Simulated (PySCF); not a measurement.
# C₇H₁₂O: a tour of settings, part 2 of 2

PySCF 2.14.0. Atoms count from 0. The steps go on from the part before.

## (5) Spin-spin couplings: HF/LANL2DZ

The job: settings as JSON, then the geometry in Å.

```
{"job": {"kind": "j", "xc": "HF", "basis": "LANL2DZ", "scf": {"diis": false, "max_cycle": 83}}, "charge": 0, "multiplicity": 1}
C      4.295930     0.793755    -0.124895
C      3.001567     0.253096    -0.482489
C      1.937504    -0.200419    -0.795631
C      0.643793    -0.739886    -1.164357
C     -0.440947    -0.326632    -0.166942
O     -1.672243    -0.831845    -0.636370
C     -2.739591    -0.747717     0.277449
C     -3.230181     0.675614     0.539456
H      4.405786     1.799672    -0.529410
H      5.086984     0.162899    -0.529446
H      4.398409     0.836000     0.959121
H      0.360899    -0.376511    -2.155679
H      0.695426    -1.830920    -1.205305
H     -0.215607    -0.735736     0.830928
H     -0.468309     0.770000    -0.087245
H     -3.540560    -1.334090    -0.181470
H     -2.456295    -1.224017     1.229864
H     -2.492202     1.248657     1.095657
H     -4.148788     0.640993     1.118592
H     -3.426725     1.177766    -0.404562
```

With the program's defaults for keys left out, this is: HF/LANL2DZ indirect spin-spin coupling, non-relativistic, gas phase.

What it wrote:

```text
final grid: 154128 points
cycle   1  E = -346.6506507164  dE =  1.850e+00  |g| = 5.560e-01  |ddm| = 4.282e+00
cycle   2  E = -346.7395866120  dE = -8.894e-02  |g| = 2.821e-01  |ddm| = 8.625e-01
cycle   3  E = -346.7516439129  dE = -1.206e-02  |g| = 1.723e-01  |ddm| = 4.050e-01
cycle   4  E = -346.7550488664  dE = -3.405e-03  |g| = 1.164e-01  |ddm| = 2.312e-01
cycle   5  E = -346.7564619149  dE = -1.413e-03  |g| = 7.973e-02  |ddm| = 1.641e-01
cycle   6  E = -346.7570985093  dE = -6.366e-04  |g| = 5.510e-02  |ddm| = 1.095e-01
cycle   7  E = -346.7574004500  dE = -3.019e-04  |g| = 3.835e-02  |ddm| = 7.811e-02
cycle   8  E = -346.7575436887  dE = -1.432e-04  |g| = 2.690e-02  |ddm| = 5.383e-02
cycle   9  E = -346.7576131285  dE = -6.944e-05  |g| = 1.910e-02  |ddm| = 3.850e-02
cycle  10  E = -346.7576471051  dE = -3.398e-05  |g| = 1.379e-02  |ddm| = 2.738e-02
cycle  11  E = -346.7576641840  dE = -1.708e-05  |g| = 1.016e-02  |ddm| = 2.009e-02
cycle  12  E = -346.7576730179  dE = -8.834e-06  |g| = 7.686e-03  |ddm| = 1.497e-02
cycle  13  E = -346.7576777907  dE = -4.773e-06  |g| = 5.974e-03  |ddm| = 1.152e-02
cycle  14  E = -346.7576804999  dE = -2.709e-06  |g| = 4.771e-03  |ddm| = 9.081e-03
cycle  15  E = -346.7576821272  dE = -1.627e-06  |g| = 3.902e-03  |ddm| = 7.357e-03
cycle  16  E = -346.7576831596  dE = -1.032e-06  |g| = 3.252e-03  |ddm| = 6.082e-03
cycle  17  E = -346.7576838477  dE = -6.880e-07  |g| = 2.749e-03  |ddm| = 5.113e-03
cycle  18  E = -346.7576843246  dE = -4.769e-07  |g| = 2.347e-03  |ddm| = 4.348e-03
cycle  19  E = -346.7576846650  dE = -3.405e-07  |g| = 2.018e-03  |ddm| = 3.728e-03
cycle  20  E = -346.7576849131  dE = -2.481e-07  |g| = 1.742e-03  |ddm| = 3.213e-03
cycle  21  E = -346.7576850965  dE = -1.833e-07  |g| = 1.508e-03  |ddm| = 2.779e-03
cycle  22  E = -346.7576852332  dE = -1.367e-07  |g| = 1.309e-03  |ddm| = 2.409e-03
cycle  23  E = -346.7576853358  dE = -1.026e-07  |g| = 1.136e-03  |ddm| = 2.091e-03
cycle  24  E = -346.7576854130  dE = -7.721e-08  |g| = 9.878e-04  |ddm| = 1.817e-03
cycle  25  E = -346.7576854712  dE = -5.826e-08  |g| = 8.589e-04  |ddm| = 1.580e-03
cycle  26  E = -346.7576855153  dE = -4.403e-08  |g| = 7.471e-04  |ddm| = 1.374e-03
cycle  27  E = -346.7576855486  dE = -3.330e-08  |g| = 6.500e-04  |ddm| = 1.195e-03
cycle  28  E = -346.7576855738  dE = -2.521e-08  |g| = 5.656e-04  |ddm| = 1.040e-03
cycle  29  E = -346.7576855928  dE = -1.908e-08  |g| = 4.922e-04  |ddm| = 9.051e-04
cycle  30  E = -346.7576856073  dE = -1.445e-08  |g| = 4.283e-04  |ddm| = 7.876e-04
cycle  31  E = -346.7576856182  dE = -1.094e-08  |g| = 3.728e-04  |ddm| = 6.854e-04
cycle  32  E = -346.7576856265  dE = -8.289e-09  |g| = 3.244e-04  |ddm| = 5.965e-04
cycle  33  E = -346.7576856328  dE = -6.280e-09  |g| = 2.824e-04  |ddm| = 5.192e-04
cycle  34  E = -346.7576856376  dE = -4.753e-09  |g| = 2.457e-04  |ddm| = 4.519e-04
cycle  35  E = -346.7576856412  dE = -3.605e-09  |g| = 2.139e-04  |ddm| = 3.933e-04
cycle  36  E = -346.7576856439  dE = -2.726e-09  |g| = 1.861e-04  |ddm| = 3.423e-04
cycle  37  E = -346.7576856460  dE = -2.070e-09  |g| = 1.620e-04  |ddm| = 2.979e-04
cycle  38  E = -346.7576856475  dE = -1.565e-09  |g| = 1.410e-04  |ddm| = 2.593e-04
cycle  39  E = -346.7576856487  dE = -1.189e-09  |g| = 1.227e-04  |ddm| = 2.257e-04
cycle  40  E = -346.7576856496  dE = -8.968e-10  |g| = 1.068e-04  |ddm| = 1.964e-04
cycle  41  E = -346.7576856503  dE = -6.821e-10  |g| = 9.297e-05  |ddm| = 1.709e-04
cycle  42  E = -346.7576856508  dE = -5.139e-10  |g| = 8.092e-05  |ddm| = 1.488e-04
cycle  43  E = -346.7576856512  dE = -3.902e-10  |g| = 7.043e-05  |ddm| = 1.295e-04
cycle  44  E = -346.7576856515  dE = -2.946e-10  |g| = 6.130e-05  |ddm| = 1.127e-04
cycle  45  E = -346.7576856517  dE = -2.252e-10  |g| = 5.335e-05  |ddm| = 9.809e-05
cycle  46  E = -346.7576856519  dE = -1.704e-10  |g| = 4.643e-05  |ddm| = 8.538e-05
cycle  47  E = -346.7576856520  dE = -1.291e-10  |g| = 4.041e-05  |ddm| = 7.431e-05
cycle  48  E = -346.7576856521  dE = -9.629e-11  |g| = 3.517e-05  |ddm| = 6.468e-05
cycle  49  E = -346.7576856522  dE = -7.753e-11  |g| = 3.061e-05  |ddm| = 5.629e-05
converged SCF energy = -346.7576856522

Indirect spin-spin couplings (Hz)
  i      j    bonds     total        FC       PSO       DSO        SD
  0 C    1 C    1    153.313   154.847    -1.721     0.187         -
  0 C    2 C    2    -39.045   -38.584    -0.329    -0.133         -
  0 C    3 C    3     15.110    15.191    -0.019    -0.061         -
  0 C    4 C    4     -9.486    -9.470     0.007    -0.023         -
  0 C    6 C    6     -0.165    -0.146     0.008    -0.027         -
  0 C    8 H    1    194.097   192.626     0.799     0.672         -
  0 C    9 H    1    194.433   192.965     0.797     0.671         -
  0 C   10 H    1    193.470   191.993     0.804     0.674         -
  0 C   11 H    4    -14.953   -14.790     0.048    -0.212         -
  0 C   12 H    4    -14.668   -14.504     0.049    -0.214         -
  0 C   13 H    5      1.211     1.268     0.008    -0.065         -
  0 C   14 H    5      1.202     1.250     0.004    -0.052         -
  0 C   15 H    7     -0.191    -0.099     0.040    -0.132         -
  1 C    2 C    1    359.003   345.902    12.924     0.177         -
  1 C    3 C    2    -38.512   -38.078    -0.321    -0.112         -
  1 C    4 C    3     34.180    34.343    -0.135    -0.028         -
  1 C    5 O    4     -0.895    -0.841    -0.081     0.027         -
  1 C    6 C    5      0.654     0.672     0.021    -0.039         -
  1 C    8 H    2    -70.549   -70.223    -0.162    -0.164         -
  1 C    9 H    2    -70.729   -70.415    -0.151    -0.163         -
  1 C   10 H    2    -70.265   -69.941    -0.161    -0.163         -
  1 C   11 H    3     52.502    52.313     0.542    -0.353         -
  1 C   12 H    3     51.434    51.242     0.547    -0.355         -
  1 C   13 H    4     -4.674    -4.593    -0.025    -0.056         -
  1 C   14 H    4     -4.609    -4.527    -0.052    -0.030         -
  1 C   15 H    6      0.269     0.372     0.083    -0.186         -
  2 C    3 C    1    153.818   155.390    -1.816     0.244         -
  2 C    4 C    2    -36.989   -37.148     0.102     0.057         -
  2 C    5 O    3     -7.669    -7.723     0.032     0.022         -
  2 C    8 H    3     53.615    53.482     0.516    -0.383         -
  2 C    9 H    3     53.783    53.661     0.503    -0.380         -
  2 C   10 H    3     53.494    53.347     0.533    -0.387         -
  2 C   11 H    2    -68.780   -68.553    -0.181    -0.046         -
  2 C   12 H    2    -67.450   -67.218    -0.183    -0.049         -
  2 C   13 H    3      6.741     6.552     0.044     0.144         -
  2 C   14 H    3      7.192     6.957     0.043     0.191         -
  2 C   15 H    5     -0.357    -0.227     0.081    -0.211         -
  2 C   16 H    5     -0.297    -0.257     0.057    -0.098         -
  2 C   18 H    6      0.169     0.256     0.066    -0.153         -
  3 C    4 C    1     88.129    88.331    -0.450     0.247         -
  3 C    5 O    2     -8.587    -8.629     0.068    -0.026         -
  3 C    6 C    3      6.217     6.291     0.000    -0.074         -
  3 C    7 C    4     -0.394    -0.375     0.025    -0.043         -
  3 C    8 H    4    -15.092   -14.935     0.037    -0.194         -
  3 C    9 H    4    -15.145   -14.989     0.035    -0.191         -
  3 C   10 H    4    -15.034   -14.872     0.037    -0.200         -
  3 C   11 H    1    203.511   201.907     0.582     1.022         -
  3 C   12 H    1    202.885   201.277     0.590     1.018         -
  3 C   13 H    2    -14.742   -14.754     0.049    -0.038         -
  3 C   14 H    2    -14.275   -14.296     0.047    -0.026         -
  3 C   15 H    4     -0.618    -0.438     0.094    -0.274         -
  3 C   16 H    4     -0.743    -0.631     0.080    -0.192         -
  3 C   18 H    5     -0.209    -0.054     0.095    -0.250         -
  4 C    5 O    1     -3.625    -3.063    -0.404    -0.158         -
  4 C    6 C    2     -5.195    -4.873    -0.307    -0.015         -
  4 C    7 C    3      0.578     0.579    -0.008     0.007         -
  4 C    8 H    5      6.843     6.891     0.032    -0.079         -
  4 C    9 H    5     10.983    11.068     0.054    -0.139         -
  4 C   10 H    5     10.346    10.362     0.013    -0.029         -
  4 C   11 H    2    -25.132   -25.211     0.082    -0.003         -
  4 C   12 H    2    -24.646   -24.688     0.055    -0.013         -
  4 C   13 H    1    195.709   194.467     0.057     1.185         -
  4 C   14 H    1    199.221   197.989     0.045     1.186         -
  4 C   15 H    3     10.565    11.050     0.069    -0.554         -
  4 C   16 H    3      2.989     2.945    -0.038     0.082         -
  4 C   18 H    4     -0.284    -0.059     0.073    -0.298         -
  4 C   19 H    4     -0.280    -0.213    -0.006    -0.061         -
  5 O    6 C    1     -4.449    -3.723    -0.574    -0.151         -
  5 O    7 C    2     -2.049    -2.139     0.090    -0.000         -
  5 O    8 H    6      0.160     0.122    -0.023     0.060         -
  5 O   11 H    3     -1.793    -1.518    -0.183    -0.092         -
  5 O   12 H    3     -0.863    -0.688    -0.111    -0.065         -
  5 O   13 H    2     -1.156    -0.601    -0.600     0.045         -
  5 O   14 H    2     -3.088    -2.582    -0.550     0.043         -
  5 O   15 H    2     -7.058    -6.375    -0.687     0.004         -
  5 O   16 H    2     -0.866    -0.324    -0.602     0.060         -
  5 O   17 H    3     -0.762    -0.682    -0.114     0.034         -
  5 O   18 H    3     -6.928    -7.194     0.034     0.232         -
  5 O   19 H    3     -1.401    -1.324    -0.039    -0.038         -
  6 C    7 C    1     73.487    73.809    -0.522     0.200         -
  6 C   11 H    4     -1.034    -0.809     0.063    -0.288         -
  6 C   12 H    4     -1.094    -0.901     0.033    -0.226         -
  6 C   13 H    3      3.142     3.083    -0.043     0.102         -
  6 C   14 H    3      0.254     0.362    -0.046    -0.062         -
  6 C   15 H    1    199.279   198.130     0.093     1.056         -
  6 C   16 H    1    191.756   190.516     0.140     1.099         -
  6 C   17 H    2    -16.165   -16.070     0.005    -0.100         -
  6 C   18 H    2    -11.079   -11.097     0.117    -0.098         -
  6 C   19 H    2    -16.658   -16.626     0.063    -0.096         -
  7 C   13 H    4      0.256     0.281     0.039    -0.064         -
  7 C   15 H    2    -12.748   -12.598     0.025    -0.176         -
  7 C   16 H    2     -9.823    -9.691     0.021    -0.153         -
  7 C   17 H    1    173.725   172.155     0.777     0.793         -
  7 C   18 H    1    173.523   171.974     0.809     0.740         -
  7 C   19 H    1    176.923   175.442     0.707     0.774         -
  8 H    9 H    2    -47.535   -45.839     0.978    -2.674         -
  8 H   10 H    2    -47.397   -45.705     0.979    -2.671         -
  8 H   11 H    5     15.932    16.325     0.082    -0.475         -
  8 H   12 H    5     16.116    16.818     0.266    -0.969         -
  8 H   13 H    6     -1.429    -1.096     0.113    -0.446         -
  8 H   14 H    6     -1.135    -1.089    -0.053     0.007         -
  8 H   15 H    8     -0.279     0.065     0.146    -0.490         -
  8 H   16 H    8     -0.218     0.021     0.105    -0.343         -
  8 H   18 H    9     -0.249    -0.016     0.105    -0.338         -
  9 H   10 H    2    -47.629   -45.940     0.984    -2.672         -
  9 H   11 H    5     10.430    10.951     0.165    -0.686         -
  9 H   12 H    5     15.516    15.907     0.080    -0.471         -
  9 H   13 H    6     -1.681    -1.334     0.122    -0.470         -
  9 H   14 H    6     -1.818    -1.379     0.174    -0.613         -
  9 H   15 H    8     -0.228     0.119     0.149    -0.496         -
  9 H   16 H    8     -0.238     0.005     0.107    -0.349         -
  9 H   17 H    9     -0.194    -0.008     0.093    -0.279         -
  9 H   18 H    9     -0.315    -0.014     0.143    -0.444         -
  9 H   19 H    9     -0.252     0.001     0.116    -0.370         -
 10 H   11 H    5     16.305    17.015     0.269    -0.979         -
 10 H   12 H    5     10.148    10.694     0.173    -0.719         -
 10 H   13 H    6     -1.318    -1.361    -0.106     0.149         -
 10 H   14 H    6     -1.346    -1.269    -0.037    -0.040         -
 10 H   15 H    8     -0.211     0.110     0.132    -0.453         -
 10 H   18 H    9     -0.211    -0.013     0.087    -0.285         -
 10 H   19 H    9     -0.174     0.000     0.071    -0.245         -
 11 H   12 H    2    -46.591   -45.571     0.804    -1.824         -
 11 H   13 H    3     15.808    17.605     0.783    -2.580         -
 11 H   14 H    3      8.203     8.274     0.075    -0.146         -
 11 H   15 H    5     -0.691    -0.065     0.216    -0.842         -
 11 H   16 H    5     -0.893    -0.016     0.384    -1.261         -
 11 H   17 H    6     -0.257     0.022     0.157    -0.437         -
 11 H   18 H    6     -0.560     0.046     0.289    -0.895         -
 12 H   13 H    3      9.408     9.398     0.039    -0.029         -
 12 H   14 H    3     15.812    17.602     0.782    -2.573         -
 12 H   15 H    5     -0.495     0.013     0.160    -0.667         -
 12 H   16 H    5     -0.210     0.044     0.077    -0.331         -
 12 H   17 H    6     -0.450     0.083     0.304    -0.838         -
 12 H   18 H    6     -0.469     0.174     0.322    -0.965         -
 12 H   19 H    6     -0.577    -0.018     0.274    -0.833         -
 13 H   14 H    2    -26.579   -25.742     0.540    -1.377         -
 13 H   15 H    4     -2.153    -0.966     0.415    -1.601         -
 13 H   16 H    4      0.813    -0.470    -0.746     2.029         -
 13 H   17 H    5      0.411    -0.063    -0.260     0.735         -
 13 H   18 H    5     -0.718    -0.103     0.274    -0.889         -
 13 H   19 H    5     -0.802    -0.002     0.339    -1.139         -
 14 H   15 H    4     -2.530    -1.118     0.491    -1.902         -
 14 H   16 H    4     -0.309     0.237     0.154    -0.700         -
 14 H   17 H    5      1.254    -0.291    -0.830     2.376         -
 14 H   18 H    5     -1.121    -0.449     0.280    -0.952         -
 14 H   19 H    5      0.349    -0.081    -0.319     0.749         -
 15 H   16 H    2    -32.294   -31.048     0.596    -1.842         -
 15 H   17 H    3     17.524    19.536     0.722    -2.735         -
 15 H   18 H    3      6.228     6.408     0.051    -0.231         -
 15 H   19 H    3      5.714     6.094     0.152    -0.532         -
 16 H   17 H    3      8.115     8.262     0.018    -0.164         -
 16 H   18 H    3      2.875     3.235     0.129    -0.489         -
 16 H   19 H    3     15.412    17.394     0.737    -2.719         -
 17 H   18 H    2    -33.607   -32.035     0.825    -2.397         -
 17 H   19 H    2    -32.078   -30.555     0.773    -2.296         -
 18 H   19 H    2    -34.097   -32.492     0.866    -2.471         -
```

It took 8.7 s on 1 thread of Arm Neoverse V2, shared host; peak memory 0.62 GiB.

A normal end doesn't make this result sound: Hartree-Fock couplings across multiple bonds can't be trusted. Its HOMO lies at -9.94 eV, against -7.21 eV in step 4 (mPW1PW91/pcSseg-1), a different level, so the two don't compare directly.

## (6) Nuclear shieldings: PBE/STO-3G

The job, as its differences from that of step 5:

```diff
@@ -1,2 +1,2 @@
-{"job": {"kind": "j", "xc": "HF", "basis": "LANL2DZ", "scf": {"diis": false, "max_cycle": 83}}, "charge": 0, "multiplicity": 1}
+{"job": {"kind": "nmr", "xc": "PBE", "basis": "STO-3G", "pop": false}, "charge": 0, "multiplicity": 1}
 C      4.295930     0.793755    -0.124895
```

Method: GIAO PBE/STO-3G NMR shielding, non-relativistic, gas phase.

What it wrote:

```text
coarse grid: 16128 points
cycle   1  E = -344.2908056344  dE =  8.199e-01  |g| = 4.356e-01  |ddm| = 5.709e+00
cycle   2  E = -344.2259335185  dE =  6.487e-02  |g| = 6.653e-01  |ddm| = 1.566e+00
cycle   3  E = -344.3527520922  dE = -1.268e-01  |g| = 1.011e-01  |ddm| = 9.447e-01
cycle   4  E = -344.3538091822  dE = -1.057e-03  |g| = 8.429e-02  |ddm| = 1.806e-01
cycle   5  E = -344.3556779156  dE = -1.869e-03  |g| = 1.621e-02  |ddm| = 9.670e-02
cycle   6  E = -344.3557510480  dE = -7.313e-05  |g| = 2.721e-03  |ddm| = 2.047e-02
cycle   7  E = -344.3557535758  dE = -2.528e-06  |g| = 2.307e-04  |ddm| = 4.217e-03
final grid: 154128 points
cycle   8  E = -344.3112473752  dE =  2.754e-06  |g| = 1.129e-02  |ddm| = 2.879e-02
cycle   9  E = -344.3112187453  dE =  2.863e-05  |g| = 1.511e-02  |ddm| = 3.322e-02
cycle  10  E = -344.3112832589  dE = -6.451e-05  |g| = 2.367e-03  |ddm| = 1.983e-02
cycle  11  E = -344.3112845555  dE = -1.297e-06  |g| = 1.012e-03  |ddm| = 3.173e-03
cycle  12  E = -344.3112848441  dE = -2.886e-07  |g| = 6.871e-05  |ddm| = 1.125e-03
cycle  13  E = -344.3112848457  dE = -1.561e-09  |g| = 7.837e-06  |ddm| = 1.077e-04
cycle  14  E = -344.3112848457  dE = -2.149e-11  |g| = 2.457e-06  |ddm| = 1.431e-05
converged SCF energy = -344.3112848457

GIAO shielding tensors (ppm)
atom      isotropic    diamagn.    paramagn.     s11        s22        s33       span
  0 C      218.303     244.755     -26.452    211.558    211.640    231.712     20.154
  1 C      168.371     268.407    -100.036    114.942    116.939    273.232    158.290
  2 C      169.294     267.241     -97.947    115.181    115.824    276.877    161.696
  3 C      208.702     244.756     -36.054    195.430    208.947    221.728     26.298
  4 C      173.710     252.218     -78.508    145.016    159.542    216.573     71.557
  5 O      347.933     374.495     -26.563    317.898    338.694    387.207     69.309
  6 C      174.335     244.231     -69.896    144.975    159.588    218.442     73.467
  7 C      215.078     244.517     -29.439    205.573    213.920    225.740     20.166
  8 H       31.632      29.403       2.229     26.517     29.069     39.311     12.794
  9 H       31.614      27.317       4.297     26.493     28.843     39.506     13.012
 10 H       31.669      30.677       0.992     26.548     29.252     39.206     12.657
 11 H       31.082      30.599       0.483     24.831     30.451     37.964     13.133
 12 H       31.077      30.268       0.810     24.900     30.272     38.060     13.161
 13 H       31.201      36.141      -4.940     25.874     32.427     35.301      9.427
 14 H       30.693      36.929      -6.237     24.494     33.227     34.358      9.864
 15 H       30.318      28.876       1.442     24.871     28.637     37.446     12.575
 16 H       31.096      32.034      -0.939     26.566     29.786     36.935     10.369
 17 H       32.118      32.636      -0.519     26.626     31.739     37.988     11.361
 18 H       32.261      28.339       3.922     27.400     28.691     40.694     13.294
 19 H       32.161      30.234       1.927     27.260     29.652     39.570     12.309
```

It took 7.8 s on 1 thread of Arm Neoverse V2, shared host.

In short: δ C1 63.1, C2 62.2, C4 57.8, C6 57.2, H15 2.24, H13 2.00 ppm (means over like atoms).

## (7) Side by side: NMR shifts

Shifts (ppm) of some atoms, chosen among heavy atoms and hydrogens apart, means over like atoms, with basis size and wall time:

```tsv
run	C1	C2	C4	C6	H15	H13	O5	functions	time
mPW1PW91/pcSseg-1	83.0	81.9	72.8	70.1	3.84	3.50	54.3	196	24 s
PBE/STO-3G	63.1	62.2	57.8	57.2	2.24	2.00	-14.5	52	7.8 s
```

## (8) Results

This closing draws on all 2 parts.

| quantity | value |
| --- | --- |
| ¹³C shifts against TMS (mPW1PW91/pcSseg-1) | 83.0, 81.9, 72.8, 70.1, 23.3, 16.2, 4.9 ppm |
| ¹H shifts against TMS (mPW1PW91/pcSseg-1, means over atoms taken as alike) | 3.84, 3.50, 2.54, 1.93, 1.21 ppm |
| ¹⁷O shifts against H2O (mPW1PW91/pcSseg-1) | 54.3 ppm |
| range of the shift of O5 | -14.5 to 54.3 ppm |
| property runs in this session | 5, of which 1 failed and 3 gave unsound results |

Across the 2 runs the shift of O5 moves most, between -14.5 (PBE/STO-3G) and 54.3 ppm (mPW1PW91/pcSseg-1). A minimal basis is unusable for shieldings, so that end is no result.
